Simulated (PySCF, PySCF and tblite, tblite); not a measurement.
**C6H7NO2: a path driven as rotation about a bond, and NMR exchange**

Aim: the barrier and rate of rotation about a bond in C6H7NO2 (`O=CNC1=C(C=O)CC1`), and what it does to NMR lines.

Computed with tblite 0.8.0 (tight binding) and PySCF 2.14.0 (DFT, with response routines of our own); each step states its level. Atoms count from 0 throughout.

### 1 The starting structure

16 atoms, charge 0, multiplicity 1; geometry from: force field or distance geometry start.

Bonds of the start (Å): C1–H9 1.10, C1–N2 1.36, C3–C4 1.34, C3–C8 1.53, C4–C5 1.47, C4–C7 1.49, C5–H11 1.10, C5–O6 1.23, C7–C8 1.55, C7–H12 1.11, C7–H13 1.10, C8–H14 1.09, C8–H15 1.10, N2–C3 1.47, N2–H10 1.02, O0–C1 1.23.

### 2 GFN2-xTB relaxation, start minimum

What the job is given:

```
{"job": {"xc": "GFN2-xTB", "basis": "xTB", "kind": "relax"}, "charge": 0, "multiplicity": 1}
O      2.999600    -0.847700    -0.356400
C      2.678600     0.340900    -0.281500
N      1.426800     0.843800    -0.128200
C      0.208700     0.019700    -0.068300
C     -1.094900     0.302200     0.081100
C     -1.724100     1.627700     0.190600
O     -1.142200     2.716700     0.187500
C     -1.546600    -1.116600     0.053200
C     -0.052800    -1.488900    -0.104400
H      3.434100     1.138600    -0.299000
H      1.286500     1.852400    -0.074200
H     -2.820400     1.584300     0.293900
H     -2.021500    -1.495500     0.977600
H     -2.174700    -1.414600    -0.803700
H      0.186100    -1.981800    -1.044000
H      0.349200    -2.072400     0.735600
```

Command:

```sh
$ OMP_NUM_THREADS=1 python ens_run.py task.json out
```

This one command runs the whole study; its stages follow in the order run.

The log of the run:

```text
step      E/eV     max force
  0    -745.75107    2.965
  1    -745.91900    2.992
  2    -746.01557    0.927
  3    -746.05345    0.614
  4    -746.08478    0.428
  5    -746.10166    0.449
  6    -746.11258    0.371
  7    -746.12406    0.217
  8    -746.13026    0.165
  9    -746.13238    0.103
 10    -746.13365    0.095
 11    -746.13431    0.083
 12    -746.13486    0.080
 13    -746.13542    0.087
 14    -746.13606    0.084
 15    -746.13674    0.065
 16    -746.13743    0.076
 17    -746.13806    0.066
 18    -746.13857    0.073
 19    -746.13897    0.050
 20    -746.13934    0.053
 21    -746.13971    0.050
 22    -746.13998    0.046
 23    -746.14012    0.031
 24    -746.14019    0.020
 25    -746.14024    0.017
 26    -746.14028    0.019
 27    -746.14031    0.014
 28    -746.14033    0.013
 29    -746.14035    0.011
 30    -746.14036    0.007
 31    -746.14037    0.006
 32    -746.14037    0.005
 33    -746.14037    0.005
 34    -746.14037    0.004
 35    -746.14038    0.004
 36    -746.14038    0.004
 37    -746.14038    0.004
 38    -746.14038    0.005
 39    -746.14039    0.005
 40    -746.14039    0.006
 41    -746.14040    0.007
 42    -746.14041    0.009
 43    -746.14042    0.009
 44    -746.14043    0.006
 45    -746.14043    0.005
 46    -746.14043    0.003
 47    -746.14043    0.004
 48    -746.14043    0.003
```

Gain 0.389 eV; displacement 0.07 Å root mean square.

### 3 Relaxed scan, rotation

What the job is given:

```
{"job": {"xc": "GFN2-xTB", "basis": "xTB", "coordinate": [["t", [4, 3, 2, 1], 0.25], ["t", [4, 3, 2, 10], 0.25], ["t", [8, 3, 2, 1], 0.25], ["t", [8, 3, 2, 10], 0.25]], "kind": "drive"}, "charge": 0, "multiplicity": 1}
O      2.907980    -0.858011    -0.348055
C      2.617873     0.304014    -0.267829
N      1.346559     0.786586    -0.128307
C      0.229158     0.013115    -0.059945
C     -1.085323     0.337905     0.076196
C     -1.702086     1.622175     0.191020
O     -1.069574     2.663984     0.180442
C     -1.522152    -1.110599     0.049776
C     -0.017422    -1.460778    -0.104818
H      3.359636     1.120966    -0.298669
H      1.168730     1.784961    -0.066998
H     -2.802959     1.622969     0.291652
H     -1.980723    -1.470462     0.968262
H     -2.143050    -1.388898    -0.799031
H      0.261912    -1.938977    -1.041004
H      0.423841    -2.020005     0.717195
```

The log of the run:

```text
point  coordinate     E/eV
  0     14.400     -746.11027
  1     29.000     -746.02789
  2     43.800     -745.90810
  3     58.800     -745.77555
  4     74.200     -745.66591
  5     89.700     -745.60564
  6    105.300     -745.61624
  7    120.500     -745.66599
  8    135.400     -745.72540
  9    150.100     -745.76117
 10    164.600     -745.74990
 11    179.100     -745.68347
```

The highest point is number 5, 11.6 kcal/mol above the first.

### 4 Nudged elastic band, leg 1

The job, as its differences from that of step 3:

```diff
@@ -1,2 +1,2 @@
-{"job": {"xc": "GFN2-xTB", "basis": "xTB", "coordinate": [["t", [4, 3, 2, 1], 0.25], ["t", [4, 3, 2, 10], 0.25], ["t", [8, 3, 2, 1], 0.25], ["t", [8, 3, 2, 10], 0.25]], "kind": "drive"}, "charge": 0, "multiplicity": 1}
+{"job": {"xc": "GFN2-xTB", "basis": "xTB", "kind": "neb"}, "charge": 0, "multiplicity": 1}
 O      2.907980    -0.858011    -0.348055
```

The log of the run:

```text
image   E - E0 / eV
  0       0.0000
  1       0.0742
  2       0.2515
  3       0.4652
  4       0.5350
  5       0.4406
  6       0.3756
```

The highest point is number 4, 12.3 kcal/mol above the first.

### 5 Saddle search, leg 1

What the job is given:

```
{"job": {"xc": "GFN2-xTB", "basis": "xTB", "kind": "saddle"}, "charge": 0, "multiplicity": 1}
O      1.954074     0.586413    -1.833038
C      2.286287     0.800553    -0.700571
N      1.572304     0.466986     0.407259
C      0.315427    -0.136480     0.334462
C     -0.926840     0.292761     0.026856
C     -1.528399     1.590080    -0.206996
O     -0.976058     2.651586    -0.048600
C     -1.510504    -1.100998     0.081123
C     -0.084157    -1.582966     0.448285
H      3.245188     1.278649    -0.428230
H      1.980223     0.606205     1.319926
H     -2.590098     1.534166    -0.521922
H     -2.267983    -1.260565     0.845259
H     -1.872079    -1.470722    -0.875301
H      0.385331    -2.233187    -0.287251
H      0.017287    -2.022480     1.438738
```

The log of the run:

```text
step      E/eV     max force
  0    -745.60543   0.0363
  1    -745.60419   0.2058
  2    -745.60514   0.0628
  3    -745.60520   0.0511
  4    -745.60490   0.1161
  5    -745.60508   0.0177
  6    -745.60500   0.0320
  7    -745.60491   0.0589
  8    -745.60494   0.0412
  9    -745.60497   0.0086
 10    -745.60496   0.0135
 11    -745.60498   0.0000
lowest wavenumbers (cm-1): -126.1 86.9 93.1 134.4 182.2 219.6
```

Point group C1; 1 imaginary mode, 126i cm⁻¹, carried by O0, H10, C8. Steps downhill from it reached both ends.

### 6 Saddle search, other pyramid

What the job is given:

```
{"job": {"xc": "GFN2-xTB", "basis": "xTB", "kind": "saddle"}, "charge": 0, "multiplicity": 1}
O      1.629100     0.620674     2.686402
C      2.155198     0.734090     1.613765
N      1.572330     0.449613     0.419769
C      0.317381    -0.163097     0.342347
C     -0.925053     0.279336     0.056576
C     -1.483421     1.592382    -0.195730
O     -0.897621     2.633779    -0.022170
C     -1.517310    -1.111121     0.094782
C     -0.086013    -1.609783     0.421208
H      3.179723     1.125291     1.477397
H      2.108827     0.538246    -0.430649
H     -2.529466     1.573374    -0.560785
H     -2.254088    -1.278399     0.877410
H     -1.907952    -1.460092    -0.857724
H      0.365232    -2.241116    -0.341442
H      0.035260    -2.077650     1.396398
```

The log of the run:

```text
step      E/eV     max force
  0    -745.55764   0.3542
  1    -745.57498   0.2493
  2    -745.58232   0.3451
  3    -745.59325   0.2505
  4    -745.58999   1.0617
  5    -745.59526   0.1543
  6    -745.59945   0.1263
  7    -745.60312   0.2744
  8    -745.60129   0.0861
  9    -745.60350   0.0899
 10    -745.60474   0.0353
 11    -745.60497   0.0185
 12    -745.60497   0.0014
lowest wavenumbers (cm-1): -126.1 87.0 93.2 134.4 182.4 219.6
```

Point group C1; 1 imaginary mode, 126i cm⁻¹, carried by O0, H10, C8. It was not shown to link both ends.

### 7 Shieldings, start: PBE0/pcSseg-1

What the job is given:

```
{"job": {"kind": "nmr", "xc": "PBE0", "basis": "pcSseg-1", "pop": false}, "charge": 0, "multiplicity": 1}
O      2.907980    -0.858011    -0.348055
C      2.617873     0.304014    -0.267829
N      1.346559     0.786586    -0.128307
C      0.229158     0.013115    -0.059945
C     -1.085323     0.337905     0.076196
C     -1.702086     1.622175     0.191020
O     -1.069574     2.663984     0.180442
C     -1.522152    -1.110599     0.049776
C     -0.017422    -1.460778    -0.104818
H      3.359636     1.120966    -0.298669
H      1.168730     1.784961    -0.066998
H     -2.802959     1.622969     0.291652
H     -1.980723    -1.470462     0.968262
H     -2.143050    -1.388898    -0.799031
H      0.261912    -1.938977    -1.041004
H      0.423841    -2.020005     0.717195
```

The log of the run:

```text
coarse grid: 14096 points
cycle   1  E = -437.1550196101  dE =  1.856e+00  |g| = 1.100e+00  |ddm| = 3.889e+00
cycle   2  E = -436.1682329215  dE =  9.868e-01  |g| = 2.451e+00  |ddm| = 3.547e+00
cycle   3  E = -437.3952298463  dE = -1.227e+00  |g| = 1.713e-01  |ddm| = 2.772e+00
cycle   4  E = -437.3997512242  dE = -4.521e-03  |g| = 1.122e-01  |ddm| = 2.452e-01
cycle   5  E = -437.4025761470  dE = -2.825e-03  |g| = 2.213e-02  |ddm| = 1.064e-01
cycle   6  E = -437.4026528922  dE = -7.675e-05  |g| = 1.183e-02  |ddm| = 2.369e-02
cycle   7  E = -437.4026799904  dE = -2.710e-05  |g| = 3.434e-03  |ddm| = 1.210e-02
cycle   8  E = -437.4026823005  dE = -2.310e-06  |g| = 1.020e-03  |ddm| = 3.339e-03
final grid: 138264 points
cycle   9  E = -437.4745247600  dE = -9.643e-06  |g| = 1.591e-02  |ddm| = 3.266e-02
cycle  10  E = -437.4743725725  dE =  1.522e-04  |g| = 3.225e-02  |ddm| = 3.629e-02
cycle  11  E = -437.4745738753  dE = -2.013e-04  |g| = 2.225e-03  |ddm| = 2.635e-02
cycle  12  E = -437.4745749472  dE = -1.072e-06  |g| = 3.062e-04  |ddm| = 1.985e-03
cycle  13  E = -437.4745749610  dE = -1.380e-08  |g| = 1.938e-04  |ddm| = 4.102e-04
cycle  14  E = -437.4745749680  dE = -7.053e-09  |g| = 5.774e-05  |ddm| = 2.009e-04
cycle  15  E = -437.4745749687  dE = -6.754e-10  |g| = 1.727e-05  |ddm| = 6.457e-05
converged SCF energy = -437.4745749687

GIAO shielding tensors (ppm)
atom      isotropic    diamagn.    paramagn.     s11        s22        s33       span
  0 O     -136.703     401.456    -538.159   -500.477   -263.026    353.394    853.871
  1 C       25.923     242.945    -217.022    -75.339     60.923     92.186    167.525
  2 N       92.056     334.960    -242.904    -39.165    149.889    165.444    204.609
  3 C       28.326     258.409    -230.083    -59.045     10.009    134.013    193.058
  4 C       66.935     266.453    -199.519    -24.401     94.068    131.137    155.538
  5 C       -4.896     241.105    -246.001    -86.285    -23.620     95.218    181.504
  6 O     -294.427     403.382    -697.808   -883.813   -375.407    375.940   1259.754
  7 C      160.875     251.739     -90.864    154.068    162.058    166.498     12.431
  8 C      153.188     250.345     -97.157    146.213    151.054    162.297     16.083
  9 H       23.444      25.366      -1.922     19.543     23.531     27.257      7.715
 10 H       22.565      35.580     -13.016     16.872     24.963     25.858      8.986
 11 H       22.232      27.123      -4.891     20.244     21.654     24.799      4.554
 12 H       28.942      30.285      -1.342     25.689     26.578     34.560      8.871
 13 H       28.942      30.226      -1.285     25.689     26.580     34.555      8.866
 14 H       28.451      30.328      -1.877     24.633     27.332     33.390      8.757
 15 H       28.452      30.404      -1.953     24.634     27.330     33.391      8.758
```

Wall time 28 s (1 thread of Arm Neoverse V1, shared host); peak memory 0.84 GiB.

In short: HOMO -6.94 eV, LUMO -1.91 eV; dipole 1.01 D.

(Continued in part 2 of 2.)
